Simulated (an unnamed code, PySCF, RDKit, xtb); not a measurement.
# C2H6InLiO: from the formula to a structure, part 2 of 2

Given the formula C2H6InLiO and nothing else, which arrangement of the atoms is the most stable in the gas at 298.15 K, and what are its properties?

xtb, the unnamed code and PySCF; isolated molecules.

## (11) c955a at MP2/def2-TZVPP

Input file input.yaml:

```yaml
crystal:
  periodic: [false, false, false]
  atoms:
    - {symbol: C, position_ang: [-1.630950, 0.645975, 0.750698]}
    - {symbol: C, position_ang: [-2.063630, 0.228657, -0.652198]}
    - {symbol: In, position_ang: [-4.114038, 1.787729, 2.534487]}
    - {symbol: Li, position_ang: [-3.296667, -0.921809, 2.687517]}
    - {symbol: O, position_ang: [-2.578977, 0.300053, 1.718467]}
    - {symbol: H, position_ang: [-1.444409, 1.741026, 0.754418]}
    - {symbol: H, position_ang: [-2.224771, -0.861506, -0.701611]}
    - {symbol: H, position_ang: [-3.011286, 0.721518, -0.925592]}
    - {symbol: H, position_ang: [-1.304345, 0.498092, -1.405477]}
    - {symbol: H, position_ang: [-4.566302, -0.036937, 3.466576]}
    - {symbol: H, position_ang: [-0.653072, 0.174018, 0.983230]}
basis:
  gaussian:
    orbitals: def2-TZVPP
correlation:
  method: mp2
  frozen_orbitals: {C: 1, O: 1, H: 0, In: 4, Li: 0}
```

Started as:

```sh
$ dft run input.yaml --threads 2 --pin off --max-ram 4350MiB --events-out events.jsonl --progress --plain --runs-dir runs
```

Output, cut to the lines that bear on the results:

```text
Warning: RAYON_NUM_THREADS=2 ignored (pool sized by the plan → 2); use --threads N
Functional definition: HF
  name "HF"
[...]
1671 factors; integrals over basis functions are off by at most 1.2e-3 eV
[...]
mean field -9547.67500384 eV, -350.8705847444 hartree, gradient 6.7e-6 eV, S^2 0.000000; 0 other end points of the search recorded, 0 dependent functions left out
7 core orbitals not correlated: weight in the atoms' cores, before any rotation towards them, 1.000 or more for the frozen orbitals, at most 0.000 for the correlated occupied ones
reference -9547.67500384 eV, -350.8705847444 hartree; 18, 18 occupied and 221, 221 virtual orbitals, 1671 factors
second order -25.18551422 eV of doubles, -0.00000000 eV of singles
Total energy: -9572.86051805 eV, -351.7961353205 hartree
```

It took 7.2 s on 2 threads of Arm Neoverse V1, shared host; peak memory 0.66 GiB.

## (12) c190ar at CCSD(T)/def2-SVP

Input file input.yaml:

```yaml
basis:
  gaussian: {orbitals: def2-SVP}
crystal:
  periodic: [false, false, false]
  atoms:
    - symbol: C
      position_ang: [-0.618959, 0.794344, 2.273128]
    - symbol: C
      position_ang: [-0.029576, 1.748203, 1.213125]
    - symbol: In
      position_ang: [1.498470, 0.251988, 0.651485]
    - symbol: Li
      position_ang: [-0.376162, -1.684990, 0.760599]
    - symbol: O
      position_ang: [-0.186375, -0.527158, 1.993414]
    - symbol: H
      position_ang: [-0.276992, 1.107302, 3.280197]
    - symbol: H
      position_ang: [-1.727976, 0.835683, 2.297251]
    - symbol: H
      position_ang: [-0.716384, 1.945906, 0.375403]
    - symbol: H
      position_ang: [0.330613, 2.707783, 1.610641]
    - symbol: H
      position_ang: [0.859707, -1.066524, -0.512572]
    - symbol: H
      position_ang: [3.187342, 0.018634, 0.973602]
magnetization: {spin_polarized: false}
correlation: {method: ccsd_t, frozen_orbitals: {C: 1, O: 1, H: 0, In: 4, Li: 0}}
```

Started as:

```sh
$ dft run input.yaml --threads 2 --pin off --max-ram 4350MiB --events-out events.jsonl --progress --plain --runs-dir runs
```

Output, cut to the lines that bear on the results:

```text
Warning: RAYON_NUM_THREADS=2 ignored (pool sized by the plan → 2); use --threads N
[... 2 set-up lines as earlier in the session ...]
[...]
1201 factors; integrals over basis functions are off by at most 1.2e-3 eV
[...]
mean field -9541.07031610 eV, -350.6278669469 hartree, gradient 2.2e-6 eV, S^2 0.000000; 0 other end points of the search recorded, 0 dependent functions left out
7 core orbitals not correlated: weight in the atoms' cores, before any rotation towards them, 1.000 or more for the frozen orbitals, at most 0.000 for the correlated occupied ones
reference -9541.07031610 eV, -350.6278669469 hartree; 18, 18 occupied and 82, 82 virtual orbitals, 1201 factors
second order -15.86158314 eV of doubles, -0.00000000 eV of singles
cycle   1  -16.41689912 eV  change   -5.6e-1 eV  update   1.1e-1
[...]
cycle  10  -17.03525078 eV  change   -1.3e-5 eV  update   1.9e-5
perturbative correction -0.51867626 eV, -0.0190610009 hartree
Total energy: -9558.62424314 eV, -351.2729618672 hartree
```

Run time: 16 s. Hardware: 2 threads of Arm Neoverse V1, shared host; peak memory 0.59 GiB.

## (13) The ranking

Energies in kcal/mol from c955a; G adds the thermal terms to the CCSD(T)/def2-SVP + MP2/def2-TZVPP - MP2/def2-SVP energy.

| label | SMILES | spin | B3LYP-D3(BJ)/def2-SVP | HF/def2-SVP | MP2/def2-SVP | CCSD(T)/def2-SVP + MP2/def2-TZVPP - MP2/def2-SVP | G | share at equilibrium | T1 |
| --- | --- | --- | --- | --- | --- | --- | --- | --- | --- |
| c955a | [CH3][CH2][O]1[Li][H][In]1 ‡ | singlet | 0.0 | 0.0 | 0.0 | 0.0 | 0.0 | 100.0 % | 0.013 |
| c190ar | [H]1[Li][O]2[CH2][CH2][InH]12 ‡ | singlet | 37.3 | 36.7 | 28.4 | 30.0 | 28.7 | < 0.1 % | 0.013 |
| c077ar | [CH3][CH]1[OH][Li][H][In]1 ‡ | singlet | 38.0 | 41.2 | 39.4 | 36.2 | 35.2 | < 0.1 % | 0.011 |

‡ marks the bonded skeleton alone, with all bonds drawn single: no Lewis structure was assigned that passes a check against the bond lengths.

Lowest found: c955a, `[CH3][CH2][O]1[Li][H][In]1` ‡, a singlet of point group C1. Bond lengths: C1–C2 1.526 Å, C1–O5 1.398 Å, Li4–O5 1.717 Å, C1–H6 1.111 Å, C2–H7 1.103 Å, C2–H8 1.103 Å, C2–H9 1.103 Å, Li4–H10 1.733 Å, C1–H11 1.110 Å. Some angles: C2–C1–O5 112.1°, C1–O5–Li4 148.2°, C1–C2–H7 110.7°, C1–C2–H8 110.4°, C1–C2–H9 111.5°, C2–C1–H6 108.7°, C2–C1–H11 109.0°, O5–C1–H6 110.8°, O5–C1–H11 110.3°.

```xyz
11

C    -1.6309    0.6460    0.7507
C    -2.0636    0.2287   -0.6522
In   -4.1140    1.7877    2.5345
Li   -3.2967   -0.9218    2.6875
O    -2.5790    0.3001    1.7185
H    -1.4444    1.7410    0.7544
H    -2.2248   -0.8615   -0.7016
H    -3.0113    0.7215   -0.9256
H    -1.3043    0.4981   -1.4055
H    -4.5663   -0.0369    3.4666
H    -0.6531    0.1740    0.9832
```

‡ marks the bonded skeleton alone, with all bonds drawn single: no Lewis structure was assigned that passes a check against the bond lengths.

## (14) Density, orbitals and dipole (PBE0/def2-TZVPD)

Input file input.yaml:

```yaml
crystal:
  periodic: [false, false, false]
  atoms:
    - {symbol: C, position_ang: [-1.630950, 0.645975, 0.750698]}
    - {symbol: C, position_ang: [-2.063630, 0.228657, -0.652198]}
    - {symbol: In, position_ang: [-4.114038, 1.787729, 2.534487]}
    - {symbol: Li, position_ang: [-3.296667, -0.921809, 2.687517]}
    - {symbol: O, position_ang: [-2.578977, 0.300053, 1.718467]}
    - {symbol: H, position_ang: [-1.444409, 1.741026, 0.754418]}
    - {symbol: H, position_ang: [-2.224771, -0.861506, -0.701611]}
    - {symbol: H, position_ang: [-3.011286, 0.721518, -0.925592]}
    - {symbol: H, position_ang: [-1.304345, 0.498092, -1.405477]}
    - {symbol: H, position_ang: [-4.566302, -0.036937, 3.466576]}
    - {symbol: H, position_ang: [-0.653072, 0.174018, 0.983230]}
basis:
  gaussian: {orbitals: def2-TZVPD}
output: {forces: true, orbitals: {seedname: orbitals}}
hamiltonian: {xc: pbe0}
```

Started as:

```sh
$ dft run input.yaml --threads 2 --pin off --max-ram 4350MiB --events-out events.jsonl --progress --plain --runs-dir runs
```

Output, cut to the lines that bear on the results:

```text
Warning: RAYON_NUM_THREADS=2 ignored (pool sized by the plan → 2); use --threads N
Functional definition: PBE0
  name "PBE0"
[...]
1516 factors; their error is unknown
[...]
mean field -9595.42688544 eV, -352.6254340261 hartree, gradient 4.8e-5 eV, S^2 0.000000; 0 other end points of the search recorded, 0 dependent functions left out
[...]
reference -9595.42693344 eV, -352.6254357899 hartree; 25, 25 occupied and 216, 216 virtual orbitals, 1516 factors
[...]
Atom 6 at    -2.224771    -0.861506    -0.701611 Å, force     0.055285     0.296532     0.017213 eV/Å
Atom 7 at    -3.011286     0.721518    -0.925592 Å, force     0.262689    -0.125068     0.073107 eV/Å
Atom 8 at    -1.304345     0.498092    -1.405477 Å, force    -0.190465    -0.062145     0.219613 eV/Å
Atom 9 at    -4.566302    -0.036937     3.466576 Å, force     0.016120     0.226872    -0.079924 eV/Å
Atom 10 at    -0.653072     0.174018     0.983230 Å, force    -0.270453     0.108351    -0.044332 eV/Å
Dipole moment:     0.231608    -0.554023    -0.017731 e Å
```

Run time: 11 s. Hardware: 2 threads of Arm Neoverse V1, shared host; peak memory 0.74 GiB.

## (15) Frequencies after a tight-binding relaxation (GFN2-xTB)

Input file start.xyz:

```xyz
11
c955a
C     -1.630950     0.645975     0.750698
C     -2.063630     0.228657    -0.652198
In    -4.114038     1.787729     2.534487
Li    -3.296667    -0.921809     2.687517
O     -2.578977     0.300053     1.718467
H     -1.444409     1.741026     0.754418
H     -2.224771    -0.861506    -0.701611
H     -3.011286     0.721518    -0.925592
H     -1.304345     0.498092    -1.405477
H     -4.566302    -0.036937     3.466576
H     -0.653072     0.174018     0.983230
```

Started as:

```sh
$ xtb start.xyz --gfn 2 --ohess tight
```

Output, cut to the lines that bear on the results:

```text
[...]
         ::                     SUMMARY                     ::
         :::::::::::::::::::::::::::::::::::::::::::::::::::::
         :: total energy             -13.011057775834 Eh    ::
         :: gradient norm              0.000126558879 Eh/a0 ::
         :: HOMO-LUMO gap              4.770393288641 eV    ::
         ::.................................................::
         :: SCC energy               -13.126279150546 Eh    ::
         :: -> isotropic ES            0.053872018940 Eh    ::
         :: -> anisotropic ES          0.009610635060 Eh    ::
         :: -> anisotropic XC         -0.015802463570 Eh    ::
         :: -> dispersion             -0.007664439040 Eh    ::
         :: repulsion energy           0.115221374712 Eh    ::
         :: add. restraining           0.000000000000 Eh    ::
         :: total charge              -0.000000000000 e     ::
         :::::::::::::::::::::::::::::::::::::::::::::::::::::
[...]
          | TOTAL ENERGY              -13.011057775834 Eh   |
          | TOTAL ENTHALPY            -12.927461353732 Eh   |
          | TOTAL FREE ENERGY         -12.969397774213 Eh   |
          | GRADIENT NORM               0.000126559054 Eh/α |
[...]
```

## (16) Electronic excitations (TD-PBE0/def2-SVPD)

An in-house driver calls PySCF's response routines at TD-PBE0/def2-SVPD; it has no typed input.

Output:

```text
coarse grid: 43544 points
cycle   1  E = -350.7506676600  dE = -1.958e+01  |g| = 2.305e+00  |ddm| = 1.487e+01
cycle   2  E = -296.8127246227  dE =  5.394e+01  |g| = 8.050e+00  |ddm| = 8.342e+01
cycle   3  E = -352.0106006746  dE = -5.520e+01  |g| = 1.218e+00  |ddm| = 8.342e+01
cycle   4  E = -352.1562343900  dE = -1.456e-01  |g| = 1.217e+00  |ddm| = 3.077e+00
cycle   5  E = -352.4385316554  dE = -2.823e-01  |g| = 2.097e-01  |ddm| = 1.001e+00
cycle   6  E = -352.4495016325  dE = -1.097e-02  |g| = 1.072e-01  |ddm| = 3.798e-01
cycle   7  E = -352.4522707132  dE = -2.769e-03  |g| = 2.822e-02  |ddm| = 1.772e-01
cycle   8  E = -352.4525113266  dE = -2.406e-04  |g| = 4.086e-03  |ddm| = 5.196e-02
cycle   9  E = -352.4525171919  dE = -5.865e-06  |g| = 1.013e-03  |ddm| = 1.146e-02
final grid: 90752 points
cycle  10  E = -352.4524418660  dE = -1.013e-07  |g| = 1.129e-03  |ddm| = 5.639e-03
cycle  11  E = -352.4524415479  dE =  3.181e-07  |g| = 1.774e-03  |ddm| = 3.434e-03
cycle  12  E = -352.4524422027  dE = -6.547e-07  |g| = 2.856e-04  |ddm| = 1.596e-03
cycle  13  E = -352.4524422262  dE = -2.357e-08  |g| = 1.711e-05  |ddm| = 4.576e-04
cycle  14  E = -352.4524422263  dE = -7.140e-11  |g| = 4.031e-06  |ddm| = 3.139e-05
converged SCF energy = -352.4524422263

Static polarisability (au): isotropic 94.631, principal 77.485 100.604 105.804

Singlet excitations
state   eV       nm        f      main configurations
  1   3.5168    352.5   0.03769   H->L 0.98
  2   4.0484    306.3   0.09663   H->L+1 0.99
  3   4.8456    255.9   0.10493   H->L+2 0.84
  4   4.8933    253.4   0.01688   H-1->L 0.86, H-2->L 0.10
  5   5.1904    238.9   0.06250   H-2->L 0.78
  6   5.3687    230.9   0.09337   H->L+4 0.79, H->L+3 0.12
  7   5.4015    229.5   0.33082   H->L+3 0.64, H->L+4 0.14
  8   5.4741    226.5   0.01666   H-2->L+1 0.46, H-1->L+1 0.46

Triplet excitations (Tamm-Dancoff, eV): 2.5753 3.4876 4.2087
```

The roots found:

| excited state | energy (eV) | strength |
| --- | --- | --- |
| 1 | 3.517 | 0.0377 |
| 2 | 4.048 | 0.0966 |
| 3 | 4.846 | 0.1049 |
| 4 | 4.893 | 0.0169 |
| 5 | 5.190 | 0.0625 |
| 6 | 5.369 | 0.0934 |
| 7 | 5.402 | 0.3308 |
| 8 | 5.474 | 0.0167 |

## (17) The cation at the same geometry (PBE0/def2-TZVPD)

input.yaml: that of step 14 with these lines changed.

```diff
@@ -15,4 +15,9 @@
 basis:
-  gaussian: {orbitals: def2-TZVPD}
-output: {forces: true, orbitals: {seedname: orbitals}}
-hamiltonian: {xc: pbe0}
+  gaussian:
+    orbitals: def2-TZVPD
+total_charge: 1
+magnetization:
+  spin_polarized: true
+  initial_magnetization: 1
+hamiltonian:
+  xc: pbe0
```

Started as:

```sh
$ dft run input.yaml --threads 2 --pin off --max-ram 4350MiB --events-out events.jsonl --progress --plain --runs-dir runs
```

Output, cut to the lines that bear on the results:

```text
Warning: RAYON_NUM_THREADS=2 ignored (pool sized by the plan → 2); use --threads N
[... 2 set-up lines as earlier in the session ...]
[...]
1516 factors; their error is unknown
[...]
mean field -9587.88156549 eV, -352.3481486321 hartree, gradient 1.7e-5 eV, S^2 0.762709; 4 other end points of the search recorded, 0 dependent functions left out
reference -9587.88161242 eV, -352.3481503567 hartree; 25, 24 occupied and 216, 217 virtual orbitals, 1516 factors
Total energy: -9587.88161242 eV, -352.3481503567 hartree
```

It took 21 s on 2 threads of Arm Neoverse V1, shared host; peak memory 0.87 GiB.

Difference from the parent: 7.55 eV.

## (18) The anion at the same geometry (PBE0/def2-TZVPD)

Input file input.yaml:

```yaml
crystal:
  periodic: [false, false, false]
  atoms:
    - symbol: C
      position_ang: [-1.630950, 0.645975, 0.750698]
    - symbol: C
      position_ang: [-2.063630, 0.228657, -0.652198]
    - symbol: In
      position_ang: [-4.114038, 1.787729, 2.534487]
    - symbol: Li
      position_ang: [-3.296667, -0.921809, 2.687517]
    - symbol: O
      position_ang: [-2.578977, 0.300053, 1.718467]
    - symbol: H
      position_ang: [-1.444409, 1.741026, 0.754418]
    - symbol: H
      position_ang: [-2.224771, -0.861506, -0.701611]
    - symbol: H
      position_ang: [-3.011286, 0.721518, -0.925592]
    - symbol: H
      position_ang: [-1.304345, 0.498092, -1.405477]
    - symbol: H
      position_ang: [-4.566302, -0.036937, 3.466576]
    - symbol: H
      position_ang: [-0.653072, 0.174018, 0.983230]
basis:
  gaussian:
    orbitals: def2-TZVPD
total_charge: -1
magnetization:
  spin_polarized: true
  initial_magnetization: 1
hamiltonian:
  xc: pbe0
scf:
  lower_state_search: off
```

Started as:

```sh
$ dft run input.yaml --threads 2 --pin off --max-ram 4350MiB --events-out events.jsonl --progress --plain --runs-dir runs
```

Output, cut to the lines that bear on the results:

```text
Warning: RAYON_NUM_THREADS=2 ignored (pool sized by the plan → 2); use --threads N
[... 2 set-up lines as earlier in the session ...]
[...]
1516 factors; their error is unknown
[...]
mean field -9595.44605054 eV, -352.6261383306 hartree, gradient 3.9e-6 eV, S^2 0.751116; 0 other end points of the search recorded, 0 dependent functions left out
reference -9595.44610037 eV, -352.6261401618 hartree; 26, 25 occupied and 215, 216 virtual orbitals, 1516 factors
Total energy: -9595.44610037 eV, -352.6261401618 hartree
Checks for a lower state left out: stability, starts, cluster_reference, orbital_swaps, neighbouring_geometries, increment
```

Run time: 11 s. Hardware: 2 threads of Arm Neoverse V1, shared host; peak memory 0.81 GiB.

Parent less the species with the added electron: 0.02 eV.

## (19) The triplet at the same geometry (PBE0/def2-TZVPD)

Input file input.yaml:

```yaml
crystal:
  periodic: [false, false, false]
  atoms:
    - {symbol: C, position_ang: [-1.630950, 0.645975, 0.750698]}
    - {symbol: C, position_ang: [-2.063630, 0.228657, -0.652198]}
    - {symbol: In, position_ang: [-4.114038, 1.787729, 2.534487]}
    - {symbol: Li, position_ang: [-3.296667, -0.921809, 2.687517]}
    - {symbol: O, position_ang: [-2.578977, 0.300053, 1.718467]}
    - {symbol: H, position_ang: [-1.444409, 1.741026, 0.754418]}
    - {symbol: H, position_ang: [-2.224771, -0.861506, -0.701611]}
    - {symbol: H, position_ang: [-3.011286, 0.721518, -0.925592]}
    - {symbol: H, position_ang: [-1.304345, 0.498092, -1.405477]}
    - {symbol: H, position_ang: [-4.566302, -0.036937, 3.466576]}
    - {symbol: H, position_ang: [-0.653072, 0.174018, 0.983230]}
basis:
  gaussian: {orbitals: def2-TZVPD}
total_charge: 0
magnetization: {spin_polarized: true, initial_magnetization: 2}
hamiltonian: {xc: pbe0}
```

Started as:

```sh
$ dft run input.yaml --threads 2 --pin off --max-ram 4350MiB --events-out events.jsonl --progress --plain --runs-dir runs
```

Output, cut to the lines that bear on the results:

```text
Warning: RAYON_NUM_THREADS=2 ignored (pool sized by the plan → 2); use --threads N
[... 2 set-up lines as earlier in the session ...]
[...]
1516 factors; their error is unknown
[...]
mean field -9592.80233843 eV, -352.5289837024 hartree, gradient 2.5e-5 eV, S^2 2.005930; 2 other end points of the search recorded, 0 dependent functions left out
reference -9592.80239307 eV, -352.5289857101 hartree; 26, 24 occupied and 215, 217 virtual orbitals, 1516 factors
Total energy: -9592.80239307 eV, -352.5289857101 hartree
```

Run time: 18 s. Hardware: 2 threads of Arm Neoverse V1, shared host; peak memory 0.87 GiB.

It lies 2.62 eV above the singlet.

## (20) Summary of results

What follows sums up all 2 parts.

| quantity | value |
| --- | --- |
| lowest structure found | [CH3][CH2][O]1[Li][H][In]1 ‡, singlet, C1 |
| next finalist | [H]1[Li][O]2[CH2][CH2][InH]12 ‡, singlet, 28.7 kcal/mol higher in G |
| share at equilibrium, among the finalists | 100.0 % |
| funnel | 58 starts, 42 minima at GFN2-xTB, 8 screening runs, 3 rescued, 6 relaxed, 3 ranked |
| harmonic wavenumbers, lowest and highest (B3LYP-D3(BJ)/def2-SVP) | 24 and 3105 cm⁻¹ |
| rotational constants, same geometry | 0.2343, 0.04596, 0.04155 cm⁻¹ |
| dipole moment (PBE0/def2-TZVPD) | 2.89 D |
| HOMO energy (PBE0/def2-TZVPD) | -5.63 eV |
| LUMO energy (PBE0/def2-TZVPD) | -1.11 eV |
| HOMO–LUMO gap (PBE0/def2-TZVPD) | 4.52 eV |
| lowest excitation (TD-PBE0/def2-SVPD) | 3.52 eV (f = 0.038) |
| strongest of the states computed, same level | 5.40 eV (f = 0.331) |
| lowest triplet excitation, same level, Tamm-Dancoff | 2.58 eV |
| vertical ionisation energy | 7.55 eV |
| vertical electron affinity | 0.02 eV |
| vertical triplet less singlet | +2.62 eV |

`[CH3][CH2][O]1[Li][H][In]1` ‡ comes out lowest. Among the finalists first place is clear (28.7 kcal/mol); structures outside the list aren't covered. B3LYP-D3(BJ)/def2-SVP, HF/def2-SVP and MP2/def2-SVP already put its bonding pattern lowest among the structures in one piece. Spin-orbit coupling, which matters for elements this heavy, is left out. The search is not exhaustive (a finite list of starts, one conformer a finalist), so a lower isomer can't be ruled out. Patterns outside the rules of the enumeration were met only by chance. Bonds to the alkali or alkaline-earth atom are largely ionic, and its place along soft bends is ill-defined.

‡ marks the bonded skeleton alone, with all bonds drawn single: no Lewis structure was assigned that passes a check against the bond lengths.
